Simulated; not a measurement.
# Mg2Zr (element-swapped structure): how the settings move a single-point run

Question: which choices in the input matter for Mg2Zr (element-swapped structure)?

Program: an electronic-structure code. Level of theory: reference: DFT PBEsol, plane waves, PAW, scalar-relativistic, no spin polarisation. These are calculated values, not measurements.

2 further runs of the same task are left out: 2 set aside as unsound or not needed.

## (1) Starting point

It takes space group Fd-3m (No. 227, cubic). The conventional cell has a = 7.443 Å, b = 7.443 Å, c = 7.443 Å, α = 90.00°, β = 90.00°, γ = 90.00°. Zr (site symmetry -43m) has 12 Mg at 3.09 Å and 4 Zr at 3.22 Å as nearest neighbours. Mg (site symmetry -3m) is surrounded by 6 Mg at 2.63 Å.

As a file:

```cif
data_structure
_symmetry_space_group_name_H-M 'P 1'
_symmetry_Int_Tables_number 1
_cell_length_a 5.2628
_cell_length_b 5.2628
_cell_length_c 5.2628
_cell_angle_alpha 60.000
_cell_angle_beta 60.000
_cell_angle_gamma 60.000
_cell_volume 103.07
loop_
_atom_site_label
_atom_site_type_symbol
_atom_site_fract_x
_atom_site_fract_y
_atom_site_fract_z
_atom_site_occupancy
Zr1 Zr 0.00000 0.00000 0.00000 1
Zr2 Zr 0.25000 0.25000 0.25000 1
Mg1 Mg 0.62500 0.62500 0.62500 1
Mg2 Mg 0.12500 0.62500 0.62500 1
Mg3 Mg 0.62500 0.62500 0.12500 1
Mg4 Mg 0.62500 0.12500 0.62500 1
```

## (2) Baseline

Contents of input.yaml:

```yaml
crystal:
  lattice:
    - [0.0, 3.721372, 3.721372]
    - [3.721372, 0.0, 3.721372]
    - [3.721372, 3.721372, 0.0]
  atoms:
    - { symbol: Zr, position: [0.0, 0.0, 0.0] }
    - { symbol: Zr, position: [0.25, 0.25, 0.25] }
    - { symbol: Mg, position: [0.625, 0.625, 0.625] }
    - { symbol: Mg, position: [0.125, 0.625, 0.625] }
    - { symbol: Mg, position: [0.625, 0.625, 0.125] }
    - { symbol: Mg, position: [0.625, 0.125, 0.625] }
  symmetry: { tolerance: 0.0003 }
kpoints:
  mp_grid: { grid: [4, 4, 4], shift: [0, 0, 0] }
magnetization:
  spin_polarized: false
scf:
  occupations: { method: gaussian, width: 0.2484 }
hamiltonian:
  pseudopotentials: { kind: paw }
  xc: pbesol
basis:
  ecutwfc: 420
output:
  forces: true
  stress: true
  eigenvalues: true
  write_density: true
  write_potential: true
  elf: true
  volumetric_format: npy
```

On the command line:

```
dft run input.yaml --threads 1 --pin off --max-ram 2560MiB --backend cpu --events-out ev --progress --plain --runs-dir out
```

The log of the run, cut to the lines that bear on the results:

```text
Warning: RAYON_NUM_THREADS=1 ignored (pool sized by the plan → 1); use --threads N
[...]
Pseudopotentials: kind: paw
Pseudopotential: Zr, paw, valence charge 12, recommended cutoff 420 eV (normal), Zr.paw
Pseudopotential: Mg, paw, valence charge 10, recommended cutoff 420 eV (normal), Mg.paw
Functional definition: PBEsol
[...]
Crystal: 6 atoms, lattice volume = 103.072 Å³
Basis set: ecut = 420 eV, 1989 PW (Γ), exchange–correlation on 72×72×72 points (8 copies of the dense FFT grid, shifted against one another)
Bands: 39, of which v1, the nominal top of the filled ones, is band 32 counted from 1 (31 counted from 0)
Symmetry: 48 space group operations
Space group: Fd-3m (ITA 227), of the structure as read, at distance tolerance 1.4e-3 Å
k-points: 8 of 64
[...]
SCF iter   1: F=—  HF=-15903.126542 eV  |F-HF|=—  |Δ(HF+E_count)|=         —  Δρ=3.72e-3  dr2=9.64e-3  ethr=1.77e-3  ⟨swp⟩=5.5  Hψ=1221  notcnv=0
[...]
SCF iter   6: F=-15903.120259 eV  HF=-15903.120259 eV  |F-HF|=2.07e-10  |Δ(HF+E_count)|=   3.14e-8  Δρ=2.14e-6  dr2=3.32e-9  ethr=1.56e-10  ⟨swp⟩=11.9  Hψ=1999  notcnv=0
[...]
SCF converged after 6 iterations
Free energy (F): -15903.120259 eV
[...]
E sigma→0 (E₀):  -15903.003279 eV
Entropy (-TS):   -0.233959 eV (-38.993 meV/atom)
Fermi energy:    11.554250 eV
[...]
--- Forces (eV/Å), atoms counted from 1 ---
  atom   1  Zr    -0.00000000     0.00000000     0.00000000
  atom   2  Zr    -0.00000000    -0.00000000    -0.00000000
  atom   3  Mg     0.00000000    -0.00000000    -0.00000000
  atom   4  Mg     0.00000000    -0.00000000    -0.00000000
  atom   5  Mg     0.00000000    -0.00000000    -0.00000000
  atom   6  Mg     0.00000000    -0.00000000    -0.00000000
[...]
--- Stress (GPa, compression-positive) ---
       21.374244       0.000000      -0.000000
        0.000000      21.374244       0.000000
        0.000000      -0.000000      21.374244
  P = ⅓ Tr σ = 21.3742 GPa (213.742 kbar)
--- Band table (eV; the first three rows and the last of 8) ---
[...]
```

Run time: 2.1 s. Hardware: 1 thread of an x86-64 CPU, shared host; peak memory 0.41 GiB.

## (3) The same system, input altered

Changes to input.yaml since step 2:

```diff
@@ -19,7 +19,8 @@
   occupations: { method: gaussian, width: 0.2484 }
+  convergence: { dr2_threshold: 0.0001 }
 hamiltonian:
   pseudopotentials: { kind: paw }
-  xc: pbesol
+  xc: revpbe
 basis:
-  ecutwfc: 420
+  ecutwfc: "350 eV"
 output:
@@ -28,5 +29 @@
   eigenvalues: true
-  write_density: true
-  write_potential: true
-  elf: true
-  volumetric_format: npy
```

On the command line:

```
dft run input.yaml --threads 1 --pin off --max-ram 2560MiB --backend cpu --events-out ev --progress --plain --runs-dir out
```

The log of the run, cut to the lines that bear on the results:

```text
Warning: basis.ecutwfc = 350 eV is below the records' recommended 420 eV, and the density's cutoff is lower with it unless basis.ecutrho_ratio is high enough to keep the records' density cutoff: compare with a run at a higher cutoff
Warning: scf.convergence.dr2_threshold = 1e-4 eV is looser than this run's default, which is 1e-7 eV or tighter. The error in the forces grows as the threshold's square root, so leave the key out unless less accurate forces are enough
Warning: output.stress: scf.convergence.dr2_threshold = 1e-4 eV is looser than the 6e-10 eV advised for a printed stress (1e-10 eV for each atom of the cell: 6). What an SCF threshold leaves in a stress goes as its square root, and in the free energy as the threshold itself, and one [...]
Warning: RAYON_NUM_THREADS=1 ignored (pool sized by the plan → 1); use --threads N
[...]
Pseudopotentials: kind: paw
Pseudopotential: Zr, paw, valence charge 12, recommended cutoff 420 eV (normal), Zr.paw
Pseudopotential: Mg, paw, valence charge 10, recommended cutoff 420 eV (normal), Mg.paw
Functional definition: revPBE
[...]
Crystal: 6 atoms, lattice volume = 103.072 Å³
Basis set: ecut = 350 eV, 1471 PW (Γ), exchange–correlation on 72×72×72 points (8 copies of the dense FFT grid, shifted against one another)
Bands: 39, of which v1, the nominal top of the filled ones, is band 32 counted from 1 (31 counted from 0)
Symmetry: 48 space group operations
Space group: Fd-3m (ITA 227), of the structure as read, at distance tolerance 1.4e-3 Å
k-points: 8 of 64
[...]
SCF iter   1: F=—  HF=-16077.805903 eV  |F-HF|=—  |Δ(HF+E_count)|=         —  Δρ=3.26e-3  dr2=8.03e-3  ethr=1.77e-3  ⟨swp⟩=5.6  Hψ=1198  notcnv=0
[...]
SCF iter   6: F=-16077.803625 eV  HF=-16077.803625 eV  |F-HF|=6.69e-10  |Δ(HF+E_count)|=   6.19e-9  Δρ=2.07e-6  dr2=2.45e-9  ethr=2.47e-10  ⟨swp⟩=5.0  Hψ=993  notcnv=0
[...]
SCF converged after 6 iterations
Free energy (F): -16077.803625 eV
[...]
E sigma→0 (E₀):  -16077.686335 eV
Entropy (-TS):   -0.234580 eV (-39.097 meV/atom)
Fermi energy:    11.734862 eV
[...]
--- Forces (eV/Å), atoms counted from 1 ---
  atom   1  Zr    -0.00000000    -0.00000000     0.00000000
  atom   2  Zr     0.00000000     0.00000000    -0.00000000
  atom   3  Mg     0.00000000    -0.00000000    -0.00000000
  atom   4  Mg     0.00000000    -0.00000000     0.00000000
  atom   5  Mg     0.00000000    -0.00000000     0.00000000
  atom   6  Mg     0.00000000     0.00000000    -0.00000000
[...]
--- Stress (GPa, compression-positive) ---
       26.295602       0.000000      -0.000000
        0.000000      26.295602      -0.000000
       -0.000000      -0.000000      26.295602
  P = ⅓ Tr σ = 26.2956 GPa (262.956 kbar)
--- Band table (eV; the first three rows and the last of 8) ---
[...]
```

It took 1 s on 1 thread of an x86-64 CPU, shared host; peak memory 0.4 GiB.

## (4) Checking the result

The run converged and reported no error, with warnings (cutoff below recommended, force scf threshold loose, stress scf threshold loose). Its log warns: «basis.ecutwfc = 350 eV is below the records' recommended 420 eV ...»

The threshold asked is loose, but the program put off the close and ended at dr2 = 2.5e-9, so little accuracy was lost here.

The way back: delete scf.convergence.dr2_threshold (the default then holds).

After a change of functional the difference of the totals has no physical meaning; the pressure goes from 21.4 to 26.3 GPa. The cutoff changed too. The cutoff is under what these potentials recommend, as the log warns, so basis error is mixed in.

## (5) Variant: eigensolver.kind davidson, lower_state_search light

Changes to input.yaml since step 2:

```diff
@@ -19,2 +19,4 @@
   occupations: { method: gaussian, width: 0.2484 }
+  eigensolver: { kind: davidson }
+  lower_state_search: light
 hamiltonian:
@@ -28,5 +30 @@
   eigenvalues: true
-  write_density: true
-  write_potential: true
-  elf: true
-  volumetric_format: npy
```

On the command line:

```
dft run input.yaml --threads 1 --pin off --max-ram 2560MiB --backend cpu --events-out ev --progress --plain --runs-dir out
```

The log of the run, cut to the lines that bear on the results:

```text
Warning: RAYON_NUM_THREADS=1 ignored (pool sized by the plan → 1); use --threads N
[...]
Pseudopotentials: kind: paw
Pseudopotential: Zr, paw, valence charge 12, recommended cutoff 420 eV (normal), Zr.paw
Pseudopotential: Mg, paw, valence charge 10, recommended cutoff 420 eV (normal), Mg.paw
Functional definition: PBEsol
[...]
Crystal: 6 atoms, lattice volume = 103.072 Å³
Basis set: ecut = 420 eV, 1989 PW (Γ), exchange–correlation on 72×72×72 points (8 copies of the dense FFT grid, shifted against one another)
Bands: 39, of which v1, the nominal top of the filled ones, is band 32 counted from 1 (31 counted from 0)
Symmetry: 48 space group operations
Space group: Fd-3m (ITA 227), of the structure as read, at distance tolerance 1.4e-3 Å
k-points: 8 of 64
[...]
SCF iter   1: F=—  HF=-15903.123934 eV  |F-HF|=—  |Δ(HF+E_count)|=         —  Δρ=3.74e-3  dr2=9.45e-3  ethr=1.77e-3  ⟨swp⟩=6.6  Hψ=1372  notcnv=0
[...]
SCF iter   6: F=-15903.120259 eV  HF=-15903.120259 eV  |F-HF|=4.35e-8  |Δ(HF+E_count)|=   6.22e-9  Δρ=5.22e-6  dr2=5.64e-8  ethr=1.73e-9  ⟨swp⟩=4.1  Hψ=699  notcnv=0
[...]
SCF converged after 6 iterations
Free energy (F): -15903.120259 eV
[...]
E sigma→0 (E₀):  -15903.003278 eV
Entropy (-TS):   -0.233961 eV (-38.994 meV/atom)
Fermi energy:    11.554207 eV
[...]
--- Forces (eV/Å), atoms counted from 1 ---
  atom   1  Zr    -0.00000000     0.00000000     0.00000000
  atom   2  Zr    -0.00000000     0.00000000    -0.00000000
  atom   3  Mg     0.00000000    -0.00000000    -0.00000000
  atom   4  Mg     0.00000000    -0.00000000    -0.00000000
  atom   5  Mg     0.00000000    -0.00000000     0.00000000
  atom   6  Mg     0.00000000    -0.00000000    -0.00000000
[...]
--- Stress (GPa, compression-positive) ---
       21.374035      -0.000000      -0.000000
       -0.000000      21.374035       0.000000
       -0.000000      -0.000000      21.374035
  P = ⅓ Tr σ = 21.3740 GPa (213.740 kbar)
--- Band table (eV; the first three rows and the last of 8) ---
[...]
```

It took 2.1 s on 1 thread of an x86-64 CPU, shared host; peak memory 0.42 GiB.

The changed input (solver and search for lower states) leaves the energy the same to the digits printed.

## (6) Comparison

```tsv
run	ending	energy change	pressure (GPa)	gap (eV)	force (eV/Å)	cycles	time
reference	converged	0	21.4	0.00	0.00	6	2.1 s
1: dr2_threshold 0.0001, xc revpbe, ecutwfc 350 eV	converged	not comparable	26.3	0.00	0.00	6	1 s
2: eigensolver.kind davidson, lower_state_search light	converged	0.0 meV/atom	21.4	0.00	0.00	6	2.1 s
```

Times don't compare one to one where runs were asked for different outputs or read a saved state (see the inputs); cycles may leave out searches for a lower state.

Residual by cycle in the longest SCF loop of each run; runs are numbered as in the table. The quantity is the density residual dr2, in eV.

```tsv
cycle	reference	run 1	run 2
1	0.00964	0.00803	0.00945
2	0.0028	0.00308	0.00295
3	3.6e-4	2.1e-4	3.5e-4
4	4.6e-6	1.1e-5	1.7e-5
5	3.4e-7	1.6e-7	1.1e-6
6	3.3e-9	2.5e-9	5.6e-8
```

**Reading.** «eigensolver.kind davidson, lower_state_search light» leaves the energy as it was. Run 1 ran under the cutoff that the potentials recommend, as the log warns, so basis error is mixed into its values. Of the variants the dearest is «eigensolver.kind davidson, lower_state_search light» (2.1 s), the cheapest «dr2_threshold 0.0001, xc revpbe, ecutwfc 350 eV» (1 s), on a shared host. The structure is not at rest: the sound run finds 21 GPa, so these are no properties of the relaxed crystal. 

The reference has limits of its own: its mesh is coarse for a cell with so small a gap or none; the structure is made up and not relaxed.
